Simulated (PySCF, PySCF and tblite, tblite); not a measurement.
# C₉H₈: conformers and averaged spectra, part 2 of 2

PySCF and tblite. Atoms count from 0.

### Step 6. Shieldings, conformer 1: LDA/def2-SVP

What the job is given:

```
{"job": {"xc": "LDA", "basis": "def2-SVP", "grid": 3, "kind": "nmr", "pop": false}, "charge": 0, "multiplicity": 1}
C     -2.717398    -0.623925     0.248393
C     -1.550818    -0.050897     0.100544
C     -0.128808    -0.092182     0.014299
C      0.555083    -1.306368     0.125434
C      1.932464    -1.336692     0.040301
C      2.646410    -0.163757    -0.154453
C      1.976308     1.044455    -0.265278
C      0.598281     1.084119    -0.182761
C     -2.742358     0.862764     0.061810
H     -3.322658    -1.483407     0.396123
H     -0.008150    -2.215088     0.278123
H      2.456211    -2.277859     0.125740
H      3.724148    -0.192261    -0.219547
H      2.533341     1.957782    -0.416732
H      0.068464     2.021721    -0.269231
H     -3.071688     1.278175    -0.885511
H     -2.955831     1.505451     0.910248
```

Output:

```text
coarse grid: 14736 points
cycle   1  E = -344.0417804960  dE =  1.245e+00  |g| = 5.499e-01  |ddm| = 5.501e+00
cycle   2  E = -343.9734304959  dE =  6.835e-02  |g| = 7.517e-01  |ddm| = 1.730e+00
cycle   3  E = -344.1297941532  dE = -1.564e-01  |g| = 1.150e-01  |ddm| = 1.124e+00
cycle   4  E = -344.1316437508  dE = -1.850e-03  |g| = 8.561e-02  |ddm| = 2.413e-01
cycle   5  E = -344.1337153049  dE = -2.072e-03  |g| = 1.756e-02  |ddm| = 1.053e-01
cycle   6  E = -344.1337613071  dE = -4.600e-05  |g| = 1.090e-02  |ddm| = 3.427e-02
cycle   7  E = -344.1337940484  dE = -3.274e-05  |g| = 2.822e-03  |ddm| = 1.624e-02
cycle   8  E = -344.1337962995  dE = -2.251e-06  |g| = 4.257e-04  |ddm| = 3.571e-03
final grid: 205528 points
cycle   9  E = -344.2356650265  dE = -5.625e-05  |g| = 4.289e-03  |ddm| = 5.631e-02
cycle  10  E = -344.2356595063  dE =  5.520e-06  |g| = 6.292e-03  |ddm| = 1.434e-02
cycle  11  E = -344.2356691685  dE = -9.662e-06  |g| = 1.899e-03  |ddm| = 8.495e-03
cycle  12  E = -344.2356701511  dE = -9.826e-07  |g| = 3.365e-04  |ddm| = 2.663e-03
cycle  13  E = -344.2356701755  dE = -2.435e-08  |g| = 1.527e-04  |ddm| = 5.453e-04
cycle  14  E = -344.2356701819  dE = -6.382e-09  |g| = 5.151e-05  |ddm| = 2.546e-04
cycle  15  E = -344.2356701826  dE = -7.225e-10  |g| = 1.795e-05  |ddm| = 7.383e-05
converged SCF energy = -344.2356701826

GIAO shielding tensors (ppm)
atom      isotropic    diamagn.    paramagn.     s11        s22        s33       span
  0 C       88.299     258.975    -170.676    -20.110     98.470    186.537    206.647
  1 C       70.311     244.392    -174.081    -48.277     98.898    160.312    208.588
  2 C       65.092     254.899    -189.806    -23.995     32.582    186.690    210.685
  3 C       62.624     253.677    -191.052    -34.792     45.875    176.789    211.582
  4 C       66.070     249.939    -183.868    -32.712     45.504    185.419    218.131
  5 C       66.035     249.800    -183.765    -32.057     44.658    185.505    217.563
  6 C       65.403     250.119    -184.716    -34.202     44.987    185.425    219.628
  7 C       62.412     254.602    -192.190    -24.116     36.338    175.014    199.130
  8 C      186.257     253.841     -67.584    149.725    163.286    245.759     96.034
  9 H       24.324      34.649     -10.326     21.566     24.128     27.277      5.711
 10 H       23.406      33.579     -10.173     19.592     22.023     28.604      9.012
 11 H       23.812      29.217      -5.405     20.629     23.584     27.223      6.594
 12 H       23.972      28.085      -4.112     21.054     23.646     27.217      6.164
 13 H       23.750      29.565      -5.815     20.660     23.383     27.205      6.545
 14 H       23.802      33.935     -10.134     20.176     22.851     28.378      8.202
 15 H       30.230      29.773       0.457     25.594     26.549     38.547     12.952
 16 H       30.231      29.794       0.436     25.593     26.552     38.547     12.954
```

Run time: 26 s. Hardware: 1 thread of AMD EPYC 7B13, shared host; peak memory 0.83 GiB.

In short: HOMO -5.52 eV, LUMO -2.18 eV; dipole 0.79 D.

### Step 7. Single-point energy, conformer 1: BHandHLYP/pcseg-1

Changed since step 6:

```diff
@@ -1,2 +1,2 @@
-{"job": {"xc": "LDA", "basis": "def2-SVP", "grid": 3, "kind": "nmr", "pop": false}, "charge": 0, "multiplicity": 1}
+{"job": {"xc": "BHandHLYP", "basis": "pcseg-1", "kind": "sp"}, "charge": 0, "multiplicity": 1}
 C     -2.717398    -0.623925     0.248393
```

Output:

```text
coarse grid: 14736 points
cycle   1  E = -347.3086430373  dE =  2.158e+00  |g| = 3.006e-01  |ddm| = 4.666e+00
cycle   2  E = -347.3364863352  dE = -2.784e-02  |g| = 1.383e-01  |ddm| = 8.361e-01
cycle   3  E = -347.3405916587  dE = -4.105e-03  |g| = 6.604e-02  |ddm| = 2.077e-01
cycle   4  E = -347.3415695389  dE = -9.779e-04  |g| = 2.450e-02  |ddm| = 1.035e-01
cycle   5  E = -347.3417363320  dE = -1.668e-04  |g| = 3.246e-03  |ddm| = 3.769e-02
cycle   6  E = -347.3417385067  dE = -2.175e-06  |g| = 1.522e-03  |ddm| = 6.339e-03
final grid: 143848 points
cycle   7  E = -347.3917446767  dE = -1.869e-05  |g| = 3.457e-03  |ddm| = 2.707e-02
cycle   8  E = -347.3917447427  dE = -6.599e-08  |g| = 3.508e-03  |ddm| = 9.977e-03
cycle   9  E = -347.3917479034  dE = -3.161e-06  |g| = 6.430e-04  |ddm| = 5.399e-03
cycle  10  E = -347.3917480015  dE = -9.808e-08  |g| = 1.358e-04  |ddm| = 1.028e-03
cycle  11  E = -347.3917480056  dE = -4.164e-09  |g| = 5.990e-05  |ddm| = 2.442e-04
cycle  12  E = -347.3917480067  dE = -1.037e-09  |g| = 1.335e-05  |ddm| = 9.743e-05
cycle  13  E = -347.3917480067  dE = -5.446e-11  |g| = 4.165e-06  |ddm| = 2.111e-05
converged SCF energy = -347.3917480067
```

It took 8.4 s on 1 thread of AMD EPYC 7B13, shared host; peak memory 0.73 GiB.

This run: HOMO -7.20 eV, LUMO -0.23 eV; dipole 0.81 D.

### Step 8. Boltzmann average: properties at LDA/def2-SVP

What the job is given:

```
{"job": {"study": "conf", "smiles": "C1=C(c2ccccc2)C1", "search": {"seed": 1359, "n_embed": 60, "ff_keep": 14, "window": 4.0, "nmax": 7, "temps": [150, 250, 298.15, 600, 800], "t_ref": 298.15, "order": 0.0005, "w0": 50.0}, "level": {"nmr": {"xc": "LDA", "basis": "def2-SVP", "grid": 3}, "sp": {"xc": "BHandHLYP", "basis": "pcseg-1"}, "change": "LDA/def2-SVP; energies BHandHLYP/pcseg-1; grid level 3", "top": 4}, "kind": "conf"}, "charge": 0, "multiplicity": 1}
C     -2.717398    -0.623925     0.248393
C     -1.550818    -0.050897     0.100544
C     -0.128808    -0.092182     0.014299
C      0.555083    -1.306368     0.125434
C      1.932464    -1.336692     0.040301
C      2.646410    -0.163757    -0.154453
C      1.976308     1.044455    -0.265278
C      0.598281     1.084119    -0.182761
C     -2.742358     0.862764     0.061810
H     -3.322658    -1.483407     0.396123
H     -0.008150    -2.215088     0.278123
H      2.456211    -2.277859     0.125740
H      3.724148    -0.192261    -0.219547
H      2.533341     1.957782    -0.416732
H      0.068464     2.021721    -0.269231
H     -3.071688     1.278175    -0.885511
H     -2.955831     1.505451     0.910248
```

Output:

```text
conformer  sym    E(xTB)   E(DFT)   G(298.15 K)  weight  dipole/D
    1     Cs      0.000    0.000    0.000   1.0000    0.812

mean shielding (ppm) by class
class atoms           150 K      250 K   298.15 K      600 K      800 K
  0 C  0             88.299     88.299     88.299     88.299     88.299
  1 C  1             70.311     70.311     70.311     70.311     70.311
  2 C  2             65.093     65.093     65.093     65.093     65.093
  3 C  3,7           62.518     62.518     62.518     62.518     62.518
  4 C  4,6           65.737     65.737     65.737     65.737     65.737
  5 C  5             66.035     66.035     66.035     66.035     66.035
  6 C  8            186.257    186.257    186.257    186.257    186.257
  7 H  9             24.324     24.324     24.324     24.324     24.324
  8 H  10,14         23.604     23.604     23.604     23.604     23.604
  9 H  11,13         23.781     23.781     23.781     23.781     23.781
 10 H  12            23.972     23.972     23.972     23.972     23.972
 11 H  15,16          30.23      30.23      30.23      30.23      30.23
```

It took 34 s on 1 thread of AMD EPYC 7B13, shared host. This counts the runs that the step sums up.

Against the first level, at 298 K (shifts, ppm; largest changes first):

```csv
atoms,PBE0/pcSseg-1,LDA/def2-SVP,change
C5,134.6,127.3,-7.3
"C4, C6",134.0,127.6,-6.5
"C3, C7",136.9,130.8,-6.1
C0,111.0,105.0,-6.0
C2,133.2,128.2,-5.0
C1,126.6,123.0,-3.6
C8,7.7,7.0,-0.6
H12,7.63,7.34,-0.29
H9,7.27,6.98,-0.29
"H10, H14",7.98,7.70,-0.28
```

Weights: from PBE0/pcSseg-1 energies 1: 100 %; from BHandHLYP/pcseg-1 energies 1: 100 % (with a dispersion term where the level has one and the same thermal terms, so they don't follow from the SCF energies alone). Times: 53 s and 34 s.

### Step 9. Summary of results

The summary covers parts 1 to 2.

```
                                quantity                                                 value
                              conformers  1; the first in weight is no. 1 (Cs), 100 % at 298 K
                 root-mean-square dipole                                                0.80 D
averaged $^{13}$C shifts (PBE0/pcSseg-1)     136.9, 134.6, 134.0, 133.2, 126.6, 111.0, 7.7 ppm
 averaged $^{1}$H shifts (PBE0/pcSseg-1)                      7.98, 7.75, 7.63, 7.27, 1.35 ppm
```

In words: The search found one conformer in the window, so the averages are its own values. Going from PBE0/pcSseg-1 to LDA/def2-SVP moves C5 most, by 7.3 ppm.
